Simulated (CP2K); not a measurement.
**PM6 run of SnGeH3F3 (SMILES [F][Sn]([F])([F])[GeH3])**

Aim: the energy difference between two shapes of SnGeH3F3 at PM6, from 2 runs. 

The results are computed with CP2K 2026.2.

4 further runs of the same task are left out: 3 that didn't finish, 1 set aside as unsound or not needed.

**1. The structure to begin with**

SnGeH3F3: 8 atoms, total charge 0, spin state singlet. SMILES: `[F][Sn]([F])([F])[GeH3]`. The coordinates come from a PBE0-D4/def2-TZVP relaxation.

Bond lengths: F1–Sn2 1.903 Å, Sn2–F3 1.903 Å, Sn2–F4 1.903 Å, Sn2–Ge5 2.595 Å, Ge5–H6 1.528 Å, Ge5–H7 1.528 Å, Ge5–H8 1.528 Å. Some angles: F1–Sn2–F3 103.4°, F1–Sn2–F4 103.4°, F1–Sn2–Ge5 115.1°, F3–Sn2–F4 103.4°, F3–Sn2–Ge5 115.0°, F4–Sn2–Ge5 115.0°, Sn2–Ge5–H6 106.4°, Sn2–Ge5–H7 106.4°, Sn2–Ge5–H8 106.4°, H6–Ge5–H7 112.4°.

**2. Energy and forces at PM6**

run.inp

```
&GLOBAL
    PROJECT run
    RUN_TYPE ENERGY_FORCE
    PRINT_LEVEL MEDIUM
&END

&FORCE_EVAL
    METHOD QUICKSTEP
    &DFT
        &QS
            METHOD PM6
            EPS_DEFAULT 1.0E-10
            &SE
                &COULOMB
                    CUTOFF [angstrom] 50
                    RC_RANGE [angstrom] 0
                &END
                &EXCHANGE
                    CUTOFF [angstrom] 50
                    RC_RANGE [angstrom] 0
                &END
            &END
        &END
        &POISSON
            PERIODIC NONE
            POISSON_SOLVER ANALYTIC
        &END
        &SCF
            SCF_GUESS ATOMIC
            EPS_SCF 1.0E-07
            MAX_SCF 80
            ADDED_MOS 4
            &DIAGONALIZATION
                ALGORITHM STANDARD
            &END
            &MIXING
                METHOD DIRECT_P_MIXING
                ALPHA 0.4
            &END
        &END
        &PRINT
            &MOMENTS
                PERIODIC F
                REFERENCE COM
                MAX_MOMENT 1
            &END
            &MO ON
                ENERGIES T
                OCCUPATION_NUMBERS T
                NDIGITS 6
                &EACH
                    QS_SCF 0
                &END
                ADD_LAST NUMERIC
            &END
            &HIRSHFELD OFF
            &END
        &END
    &END
    &SUBSYS
        &CELL
            ABC 12.5 12.3 10.7
            PERIODIC NONE
        &END
        &COORD
            UNIT bohr
            F      0.0338261    -4.2685134     2.4931157
            Sn     1.3757206    -1.6856357     0.3809688
            F      4.4565411    -0.7963306     2.0097237
            F      2.4660926    -3.4814424    -2.5379022
            Ge    -1.6608803     2.0630140    -0.5022892
            H     -2.2759861     3.2376678     2.0628250
            H     -3.9928023     0.9410836    -1.7840904
            H     -0.2284679     3.8824423    -2.2277981
        &END
        &TOPOLOGY
            &CENTER_COORDINATES
            &END
        &END
    &END
    &PRINT
        &FORCES ON
        &END
    &END
&END
```

The run is started by

```
$ OMP_NUM_THREADS=1 cp2k.psmp run.inp > run.out
```

Log, shortened:

```text
CP2K| version string:                                       CP2K version 2026.2
[...]
 GLOBAL| Method name                                                        CP2K
[...]
 GLOBAL| Run type                                                   ENERGY_FORCE
[...]
                             - Atoms:                                          8
[...]
                             - Spherical basis functions:                     23
[...]
 Number of electrons:                                                         32
[...]
     1 P_Mix/Diag. 0.40E+00    0.0     0.84551861       -54.9409063868 -5.49E+01
[...]
    21 DIIS/Diag.  0.34E-07    0.0     0.00000008       -59.1949564464 -6.04E-13
  *** SCF run converged in    21 steps ***
  Core-core repulsion energy [eV]:                           1901.39216686612531
  Core Hamiltonian energy [eV]:                             -2744.29725544269741
  Two-electron integral energy [eV]:                        -1535.74318731719654
  Electronic energy [eV]:                                   -3512.16884910129556
  Total energy [eV]:                                        -1610.77668223517048
  Atomic reference energy [eV]:                              1602.47312633271349
  Heat of formation [kcal/mol]:                              -191.48456323474244
[...]
 SE_DIPOLE| Moment [Debye]          2.76988798      -3.41538318       0.80513513
 SE_DIPOLE| Derivative [a.u.]       0.00000000       0.00000000       0.00000000
 ENERGY| Total FORCE_EVAL ( QS ) energy [hartree]            -59.194956446401775
 FORCES| Atomic forces [hartree/bohr]
 FORCES|   Atom     x               y               z               |f|
 FORCES|      1 -1.40116115E-02 -2.13781244E-02  1.87528329E-02   3.17020220E-02
 FORCES|      2 -2.07077949E-02  2.56375136E-02 -6.01168437E-03   3.34997794E-02
 FORCES|      3  2.62655094E-02  1.02673926E-02  1.43064055E-02   3.16222955E-02
 FORCES|      4  8.17412086E-03 -1.41901505E-02 -2.71226352E-02   3.16830233E-02
 FORCES|      5  2.09533678E-03 -2.59211661E-03  5.56684442E-04   3.37926062E-03
 FORCES|      6 -5.99412741E-04  6.89130274E-04 -4.70190865E-04   1.02726609E-03
 FORCES|      7 -3.68669871E-04  9.57158732E-04 -2.50366913E-05   1.02601031E-03
 FORCES|      8 -8.47478017E-04  6.09196355E-04  1.36242939E-05   1.04380305E-03
 FORCES| Sum    -6.62664368E-16  2.91433544E-16 -8.32667268E-17
 FORCES| Total atomic force                                       7.28691240E-16
[...]
```

It took 0.42 s on 1 thread of Arm Neoverse N1, shared host; peak memory 0.14 GiB.

**3. The distorted shape, same level**

qs.inp

```
&GLOBAL
   PROJECT_NAME qs
   RUN_TYPE ENERGY_FORCE
   PRINT_LEVEL MEDIUM
&END GLOBAL

&FORCE_EVAL
   METHOD QS
   &DFT
      CHARGE 0
      MULTIPLICITY 1
      &QS
         METHOD PM6
         EPS_DEFAULT 1.0E-10
         &SE
            &COULOMB
               CUTOFF [angstrom] 50
               RC_RANGE [angstrom] 0
            &END COULOMB
            &EXCHANGE
               CUTOFF [angstrom] 50
               RC_RANGE [angstrom] 0
            &END EXCHANGE
         &END SE
      &END QS
      &POISSON
         PERIODIC NONE
         POISSON_SOLVER ANALYTIC
      &END POISSON
      ! self-consistent field
      &SCF
         SCF_GUESS ATOMIC
         EPS_SCF 1.0E-07
         MAX_SCF 80
         ADDED_MOS 4
         &DIAGONALIZATION
            ALGORITHM STANDARD
         &END DIAGONALIZATION
         &MIXING
            METHOD DIRECT_P_MIXING
            ALPHA 0.4
         &END MIXING
      &END SCF
      &PRINT
         &MOMENTS
            PERIODIC F
            REFERENCE COM
            MAX_MOMENT 1
         &END MOMENTS
         &MO ON
            ENERGIES T
            OCCUPATION_NUMBERS T
            NDIGITS 6
            &EACH
               QS_SCF 0
            &END EACH
            ADD_LAST NUMERIC
         &END MO
         &HIRSHFELD OFF
         &END HIRSHFELD
      &END PRINT
   &END DFT
   ! atoms, cell and kinds
   &SUBSYS
      ! vacuum box
      &CELL
         ABC [angstrom] 12.5 12.3 10.6
         PERIODIC NONE
      &END CELL
      &COORD
         UNIT bohr
         F      0.0384408    -4.1960802     2.5073207
         Sn     1.3966531    -1.6319183     0.4075724
         F      4.4758125    -0.7637385     1.9828632
         F      2.4825918    -3.4555059    -2.4657638
         Ge    -1.6647618     2.0247338    -0.5398664
         H     -2.2560817     3.2726258     2.0561619
         H     -4.0065539     0.9643329    -1.8091142
         H     -0.1879994     3.8685566    -2.1706415
      &END COORD
      &TOPOLOGY
         &CENTER_COORDINATES
         &END CENTER_COORDINATES
      &END TOPOLOGY
   &END SUBSYS
   &PRINT
      &FORCES ON
      &END FORCES
   &END PRINT
&END FORCE_EVAL
```

The run is started by

```
$ OMP_NUM_THREADS=1 cp2k.psmp qs.inp > qs.out
```

Log, shortened:

```text
CP2K| version string:                                       CP2K version 2026.2
[...]
 GLOBAL| Method name                                                        CP2K
[...]
 GLOBAL| Run type                                                   ENERGY_FORCE
[...]
                             - Atoms:                                          8
[...]
                             - Spherical basis functions:                     23
[...]
 Number of electrons:                                                         32
[...]
     1 P_Mix/Diag. 0.40E+00    0.0     0.84342068       -54.9219138507 -5.49E+01
[...]
    21 DIIS/Diag.  0.31E-07    0.0     0.00000008       -59.1917964569 -5.12E-13
  *** SCF run converged in    21 steps ***
  Core-core repulsion energy [eV]:                           1911.55500587775396
  Core Hamiltonian energy [eV]:                             -2744.98353180665481
  Two-electron integral energy [eV]:                        -1554.52433723744093
  Electronic energy [eV]:                                   -3522.24570042537516
  Total energy [eV]:                                        -1610.69069454762098
  Atomic reference energy [eV]:                              1602.47312633271349
  Heat of formation [kcal/mol]:                              -189.50163989594765
[...]
 ENERGY| Total FORCE_EVAL ( QS ) energy [hartree]            -59.191796456891417
 FORCES| Atomic forces [hartree/bohr]
 FORCES|   Atom     x               y               z               |f|
 FORCES|      1 -1.57328422E-02 -2.44343495E-02  2.20207431E-02   3.64619375E-02
 FORCES|      2 -2.59017326E-02  2.37120388E-02 -6.46021348E-03   3.57056704E-02
 FORCES|      3  3.42486235E-02  1.30185904E-02  1.85799377E-02   4.10812121E-02
 FORCES|      4  1.05644390E-02 -1.83371634E-02 -3.33402559E-02   3.94896391E-02
 FORCES|      5 -9.44139515E-04  7.62850127E-03  1.20899557E-02   1.43266346E-02
 FORCES|      6  1.41475312E-05 -3.71514833E-03 -7.72371360E-03   8.57078054E-03
 FORCES|      7 -2.60567922E-03 -6.34182026E-04 -1.53216411E-03   3.08857215E-03
 FORCES|      8  3.57183581E-04  2.76171276E-03 -3.63428936E-03   4.57850376E-03
 FORCES| Sum     1.73472348E-17  1.24900090E-16  9.57567359E-16
 FORCES| Total atomic force                                       9.65834461E-16
[...]
```

It took 0.4 s on 1 thread of Arm Neoverse N1, shared host; peak memory 0.14 GiB.

**4. Outcome**

Level: PM6.

| quantity | value |
| --- | --- |
| first shape: total energy | -59.19496 Eh |
| first shape: dipole moment | 4.47 D |
| first shape: HOMO energy | -11.65 eV |
| first shape: LUMO energy | -2.09 eV |
| first shape: HOMO–LUMO gap | 9.56 eV |
| first shape: heat of formation at this unrelaxed shape | -191.5 kcal/mol |
| first shape: largest force on an atom | 1.723 eV/Å |
| distorted shape: total energy | -59.19180 Eh |
| distorted shape: dipole moment | 4.49 D |
| distorted shape: HOMO energy | -11.70 eV |
| distorted shape: LUMO energy | -2.00 eV |
| distorted shape: HOMO–LUMO gap | 9.70 eV |
| distorted shape: heat of formation at this unrelaxed shape | -189.5 kcal/mol |
| distorted shape: largest force on an atom | 2.112 eV/Å |
| energy change with the atoms displaced | 0.086 eV |

What this shows: With the atoms displaced the energy rises by 0.09 eV (8.3 kJ/mol). The first shape isn't relaxed at this level, so the change isn't measured from a minimum. The largest force (first shape) is 1.72 eV/Å: the shape isn't a stationary point for this species at this level.
